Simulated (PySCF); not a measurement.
# C6H9NSi: a tour of settings

Aim: see how C6H9NSi (`N#C[C@]1(C[SiH3])[C@@H]2C[C@@H]21`) answers to the choice of functional, basis, grid and SCF options, and what happens with inputs that are wrong on purpose.

Programs: PySCF 2.14.0, with density-fitted response routines of our own. Each step states its level of theory. These are calculated values for one molecule, in the gas phase or a continuum, unless marked as measured. Atoms are numbered from 0 throughout.

## 1. The starting structure

17 atoms, charge 0, multiplicity 1; geometry from: GFN2-xTB.

Bonds of the start (Å): N0–C1 1.15, C1–C2 1.43, C2–C3 1.52, C3–Si4 1.91, C2–C5 1.51, C5–C6 1.50, C6–C7 1.50, C7–C2 1.51, C7–C5 1.48, C3–H8 1.09, C3–H9 1.09, Si4–H10 1.47, Si4–H11 1.46, Si4–H12 1.46, C5–H13 1.07, C6–H14 1.08, C6–H15 1.08, C7–H16 1.07.

## 2. TDDFT and polarisability: B97-2/def2-SVPD

The job: settings as JSON, then the geometry in Å.

```
{"job": {"kind": "uv", "xc": "B97-2", "basis": "def2-SVPD", "nstates": 3, "ntriplets": 5, "tda": false, "scf": {"aux": "def2-universal-jfit", "max_cycle": 96}}, "charge": 0, "multiplicity": 1}
N      0.124065    -2.806612    -0.588959
C     -0.057137    -1.693475    -0.389650
C     -0.251209    -0.305988    -0.108365
C      0.964955     0.343849     0.523294
Si     2.440507     0.467395    -0.683010
C     -1.628332     0.161835     0.301292
C     -2.357361    -0.299825    -0.921513
C     -1.108025     0.515703    -1.039913
H      1.254898    -0.231554     1.405416
H      0.682617     1.338653     0.873722
H      2.047549     1.332662    -1.798028
H      2.786554    -0.862570    -1.172830
H      3.556730     1.066956     0.047959
H     -1.942696     0.712524     1.161715
H     -3.293991     0.192113    -1.152428
H     -2.337670    -1.349001    -1.191094
H     -0.888452     1.429366    -1.548590
```

Method: TDDFT B97-2/def2-SVPD, vertical, gas phase, core orbitals frozen in the response.

Run with:

```
$ OMP_NUM_THREADS=1 python probes_run.py task.json out
```

The driver reads the jobs from task.json and runs them one after another.

The log of the run:

```text
final grid: 138520 points
cycle   1  E = -577.4041442600  dE =  1.143e+00  |g| = 4.566e-01  |ddm| = 7.567e+00
cycle   2  E = -577.2769925692  dE =  1.272e-01  |g| = 8.901e-01  |ddm| = 2.263e+00
cycle   3  E = -577.4517735101  dE = -1.748e-01  |g| = 1.618e-01  |ddm| = 1.761e+00
cycle   4  E = -577.4579339459  dE = -6.160e-03  |g| = 3.671e-02  |ddm| = 3.107e-01
cycle   5  E = -577.4582643379  dE = -3.304e-04  |g| = 8.308e-03  |ddm| = 9.320e-02
cycle   6  E = -577.4582826545  dE = -1.832e-05  |g| = 1.911e-03  |ddm| = 2.861e-02
cycle   7  E = -577.4582834716  dE = -8.170e-07  |g| = 6.094e-04  |ddm| = 7.862e-03
cycle   8  E = -577.4582835620  dE = -9.045e-08  |g| = 1.140e-04  |ddm| = 1.921e-03
cycle   9  E = -577.4582835656  dE = -3.558e-09  |g| = 2.779e-05  |ddm| = 4.637e-04
cycle  10  E = -577.4582835658  dE = -1.984e-10  |g| = 9.605e-06  |ddm| = 1.163e-04
converged SCF energy = -577.4582835658

Static polarisability (au): isotropic 93.447, principal 79.625 95.093 105.623

Singlet excitations
state   eV       nm        f      main configurations
  1   7.2425    171.2   0.00033   H->L+1 0.41, H->L 0.30, H-1->L 0.14
  2   7.3199    169.4   0.00750   H-1->L 0.31, H->L 0.28, H-1->L+2 0.15
  3   7.3773    168.1   0.00380   H->L+1 0.49, H->L 0.21, H-1->L 0.10

Triplet excitations (Tamm-Dancoff, eV): 6.2916 6.6704 6.9407 6.9508 7.2472
```

It took 67 s on 1 thread of Arm Neoverse N1, shared host; peak memory 0.77 GiB.

The run ended normally, but its values are not to be used for the molecule: the fitting basis def2-universal-jfit is not made for Coulomb and exchange fitting here.

## 3. Shielding tensors: B3LYP/pcSseg-1

The job: settings as JSON, then the geometry in Å.

```
{"job": {"kind": "nmr", "xc": "B3LYP", "basis": "pcSseg-1", "pop": true, "scf": {"max_cycle": 78}}, "charge": 0, "multiplicity": 1}
N      0.065630    -1.484698    -0.311559
C     -0.030225    -0.895848    -0.206125
C     -0.132890    -0.161868    -0.057325
C      0.510461     0.181896     0.276823
Si     1.291028     0.247252    -0.361312
C     -0.861388     0.085611     0.159383
C     -1.247044    -0.158607    -0.487480
C     -0.586145     0.272807    -0.550114
H      0.663841    -0.122492     0.743465
H      0.361104     0.708147     0.462199
H      1.083153     0.704978    -0.951157
H      1.474087    -0.456300    -0.620427
H      1.881510     0.564420     0.025370
H     -1.027686     0.376925     0.614547
H     -1.742521     0.101628    -0.609634
H     -1.236627    -0.713622    -0.630089
H     -0.469991     0.756135    -0.819204
```

Method: GIAO B3LYP/pcSseg-1 NMR shielding, non-relativistic, gas phase.

The log of the run:

```text
final grid: 138520 points
cycle   1  E = -557.3598743142  dE =  3.455e+01  |g| = 4.732e+00  |ddm| = 1.061e+02
cycle   2  E = -535.8938945371  dE =  2.147e+01  |g| = 1.104e+01  |ddm| = 1.470e+03
cycle   3  E = -560.2515379586  dE = -2.436e+01  |g| = 8.050e-01  |ddm| = 1.438e+03
cycle   4  E = -560.3853192009  dE = -1.338e-01  |g| = 3.627e-01  |ddm| = 4.431e+01
cycle   5  E = -560.4066816141  dE = -2.136e-02  |g| = 9.488e-02  |ddm| = 9.260e+00
cycle   6  E = -560.4080092999  dE = -1.328e-03  |g| = 1.727e-02  |ddm| = 1.602e+00
cycle   7  E = -560.4080469061  dE = -3.761e-05  |g| = 7.482e-03  |ddm| = 1.435e+00
cycle   8  E = -560.4080550961  dE = -8.190e-06  |g| = 1.666e-03  |ddm| = 6.238e-01
cycle   9  E = -560.4080554851  dE = -3.890e-07  |g| = 3.508e-04  |ddm| = 1.178e-01
cycle  10  E = -560.4080555048  dE = -1.967e-08  |g| = 6.467e-05  |ddm| = 2.163e-02
cycle  11  E = -560.4080555055  dE = -7.083e-10  |g| = 1.820e-05  |ddm| = 1.182e-03
converged SCF energy = -560.4080555055

GIAO shielding tensors (ppm)
atom      isotropic    diamagn.    paramagn.     s11        s22        s33       span
  0 N       97.081     481.659    -384.578    -60.740     20.446    331.536    392.276
  1 C       -0.683     196.338    -197.020   -168.610   -131.256    297.818    466.429
  2 C      238.895      57.934     180.961    131.162    244.581    340.941    209.779
  3 C      209.262     297.026     -87.764    125.552    203.407    298.827    173.275
  4 Si     418.177     910.655    -492.478    295.045    372.607    586.878    291.833
  5 C      206.899     206.887       0.012    144.692    164.131    311.873    167.181
  6 C      234.927     279.711     -44.784    180.087    234.970    289.725    109.638
  7 C      213.105     187.586      25.519    134.408    213.319    291.588    157.180
  8 H       60.206      50.403       9.803     51.565     53.823     75.229     23.664
  9 H       59.848      50.742       9.106     48.166     57.465     73.913     25.747
 10 H       37.340      36.899       0.441     24.879     36.335     50.807     25.929
 11 H       35.352      45.502     -10.150     24.370     33.697     47.989     23.618
 12 H       34.909      40.569      -5.659     20.929     25.302     58.496     37.567
 13 H       58.910      48.364      10.546     45.827     64.537     66.366     20.538
 14 H       65.703      81.931     -16.228     51.663     53.489     91.958     40.295
 15 H       56.878      70.503     -13.625     43.257     60.102     67.276     24.019
 16 H       57.900      44.803      13.097     49.000     58.959     65.741     16.741
```

Wall time 56 s (1 thread of Arm Neoverse N1, shared host); peak memory 0.95 GiB.

The run ended normally, but its values are not to be used for the molecule: all coordinates were scaled by 0.529, as when Å and bohr are mixed up.

## 4. Nuclear shieldings: mPW1PW91/pcSseg-1

The job: settings as JSON, then the geometry in Å.

```
{"job": {"kind": "nmr", "xc": "mPW1PW91", "basis": "pcSseg-1", "pop": true}, "charge": 0, "multiplicity": 1}
N      0.124065    -2.806612    -0.588959
C     -0.057137    -1.693475    -0.389650
C     -0.251209    -0.305988    -0.108365
C      0.964955     0.343849     0.523294
Si     2.440507     0.467395    -0.683010
C     -1.628332     0.161835     0.301292
C     -2.357361    -0.299825    -0.921513
C     -1.108025     0.515703    -1.039913
H      1.254898    -0.231554     1.405416
H      0.682617     1.338653     0.873722
H      2.047549     1.332662    -1.798028
H      2.786554    -0.862570    -1.172830
H      3.556730     1.066956     0.047959
H     -1.942696     0.712524     1.161715
H     -3.293991     0.192113    -1.152428
H     -2.337670    -1.349001    -1.191094
H     -0.888452     1.429366    -1.548590
```

Method: GIAO mPW1PW91/pcSseg-1 NMR shielding, non-relativistic, gas phase.

The log of the run:

```text
coarse grid: 14784 points
cycle   1  E = -577.9889878240  dE =  1.263e+00  |g| = 4.652e-01  |ddm| = 3.893e+00
cycle   2  E = -577.8740635537  dE =  1.149e-01  |g| = 8.784e-01  |ddm| = 1.195e+00
cycle   3  E = -578.0387904769  dE = -1.647e-01  |g| = 1.533e-01  |ddm| = 8.313e-01
cycle   4  E = -578.0440711586  dE = -5.281e-03  |g| = 3.837e-02  |ddm| = 1.710e-01
cycle   5  E = -578.0444151414  dE = -3.440e-04  |g| = 8.544e-03  |ddm| = 4.932e-02
cycle   6  E = -578.0444334004  dE = -1.826e-05  |g| = 1.750e-03  |ddm| = 1.235e-02
cycle   7  E = -578.0444340229  dE = -6.225e-07  |g| = 5.963e-04  |ddm| = 2.364e-03
final grid: 138520 points
cycle   8  E = -578.0918008317  dE = -3.818e-05  |g| = 4.896e-03  |ddm| = 3.914e-02
cycle   9  E = -578.0917990278  dE =  1.804e-06  |g| = 5.698e-03  |ddm| = 1.221e-02
cycle  10  E = -578.0918071351  dE = -8.107e-06  |g| = 7.556e-04  |ddm| = 6.017e-03
cycle  11  E = -578.0918072307  dE = -9.556e-08  |g| = 3.890e-04  |ddm| = 9.462e-04
cycle  12  E = -578.0918072604  dE = -2.971e-08  |g| = 9.612e-05  |ddm| = 3.137e-04
cycle  13  E = -578.0918072626  dE = -2.185e-09  |g| = 2.018e-05  |ddm| = 1.214e-04
cycle  14  E = -578.0918072626  dE = -9.129e-11  |g| = 5.181e-06  |ddm| = 2.046e-05
converged SCF energy = -578.0918072626

GIAO shielding tensors (ppm)
atom      isotropic    diamagn.    paramagn.     s11        s22        s33       span
  0 N      -31.832     341.419    -373.251   -215.047   -188.988    308.539    523.585
  1 C       60.767     260.279    -199.512    -59.155    -50.794    292.249    351.404
  2 C      149.242     251.386    -102.144    130.426    136.750    180.549     50.122
  3 C      170.035     247.472     -77.437    148.148    165.317    196.640     48.492
  4 Si     420.430     879.115    -458.685    397.007    406.338    457.945     60.939
  5 C      170.855     247.692     -76.837    122.741    183.217    206.608     83.868
  6 C      159.939     258.349     -98.410    141.165    153.415    185.238     44.072
  7 C      173.794     248.440     -74.646    129.613    184.271    207.497     77.884
  8 H       30.253      30.201       0.051     25.161     28.622     36.975     11.814
  9 H       31.249      31.596      -0.347     25.857     30.797     37.093     11.236
 10 H       27.963      29.106      -1.143     23.894     27.357     32.639      8.745
 11 H       27.487      28.636      -1.149     23.654     26.818     31.990      8.336
 12 H       27.974      28.186      -0.212     24.410     25.350     34.164      9.754
 13 H       29.614      32.094      -2.480     23.305     27.281     38.255     14.950
 14 H       30.459      30.084       0.375     24.735     25.807     40.835     16.100
 15 H       30.568      32.129      -1.561     23.797     29.792     38.116     14.319
 16 H       29.649      32.469      -2.821     23.033     28.088     37.824     14.791
```

It took 46 s on 1 thread of Arm Neoverse N1, shared host; peak memory 0.95 GiB.

Shifts follow as δ = σ(reference) − σ, with reference shieldings (ppm) from runs at the same level and on the same kind of geometry: ¹H TMS 31.77, ¹³C TMS 186.1, ²⁹Si TMS 347.9, ¹⁵N NH3 266.3. The references are single molecules in the gas phase, so shifts against H2O, NH3, PH3, H3PO4 or CFCl3 are not on the usual liquid scales and can be off by tens of ppm. Atoms listed in one row are averaged.

```csv
atoms,environment,σ (ppm),δ (ppm)
C1,nitrile carbon,60.8,125.3
C2,three-membered-ring carbon,149.2,36.8
C6,three-membered-ring carbon,159.9,26.1
C3,sp3 CH2 bonded to Si,170.0,16.0
"C5, C7",three-membered-ring carbon,172.3,13.7
"H10, H11, H12",hydrogen on a silicon bonded to C,27.81,3.96
"H13, H16",hydrogen on a three-membered-ring carbon,29.63,2.13
H14,hydrogen on a three-membered-ring carbon,30.46,1.31
H15,hydrogen on a three-membered-ring carbon,30.57,1.20
"H8, H9",hydrogen on an sp3 CH2 bonded to Si,30.75,1.02
N0,nitrile nitrogen,-31.8,298.1
Si4,"silicon bonded to C, 3 H",420.4,-72.5
```

Charges from the same density, by scheme (e):

```csv
atoms,Mulliken,IAO,Hirshfeld,ESP fit
N0,-0.26,-0.25,-0.23,-0.52
C1,0.23,0.13,0.08,0.56
C2,-0.49,-0.01,0.03,-0.28
C3,-0.36,-0.53,-0.15,-0.30
Si4,0.53,0.62,0.32,0.39
"C5, C7",-0.02,-0.14,-0.04,-0.07
C6,-0.13,-0.27,-0.07,-0.44
```

Mayer bond orders: N0–C1 3.04, C1–C2 0.94, C2–C3 1.01, C3–Si4 0.89, C2–C5 0.96, C5–C6 0.97, C6–C7 0.97, C7–C2 0.95, C7–C5 0.77.

Ring of atoms C2, C5, C7: NICS(0) -47.8, NICS(1) -11.3, NICS(1)zz -20.3 ppm (means of both faces; NICS(1) differs between them: -14.5 and -8.0).

In rings of three or four atoms NICS is ruled by the nearby σ bonds, so it says little on aromaticity.

Ring of atoms C5, C6, C7: NICS(0) -45.8, NICS(1) -11.5, NICS(1)zz -24.5 ppm (means of both faces; NICS(1) differs between them: -15.2 and -7.9).

In rings of three or four atoms NICS is ruled by the nearby σ bonds, so it says little on aromaticity.

## 5. Shielding tensors: PW91/IGLO-II

Settings changed since step 4:

```diff
@@ -1,2 +1,2 @@
-{"job": {"kind": "nmr", "xc": "mPW1PW91", "basis": "pcSseg-1", "pop": true}, "charge": 0, "multiplicity": 1}
+{"job": {"kind": "nmr", "xc": "PW91", "basis": "IGLO-II", "pop": false, "scf": {"max_cycle": 97}}, "charge": 0, "multiplicity": 5}
 N      0.124065    -2.806612    -0.588959
```

Method: PW91/IGLO-II.

The log of the run:

```text
NotImplementedError: this response code serves closed shells only; the SCF ended at -577.64944090 Eh with <S^2> = 6.0087
```

Wall time 2.3 min (1 thread of Arm Neoverse N1, shared host); peak memory 0.6 GiB.

Diagnosis: The input makes an open shell, and this response code serves closed shells alone. Cure: restore the closed-shell charge and spin, or use an unrestricted response code.

(Part 1 of 2 ends here.)
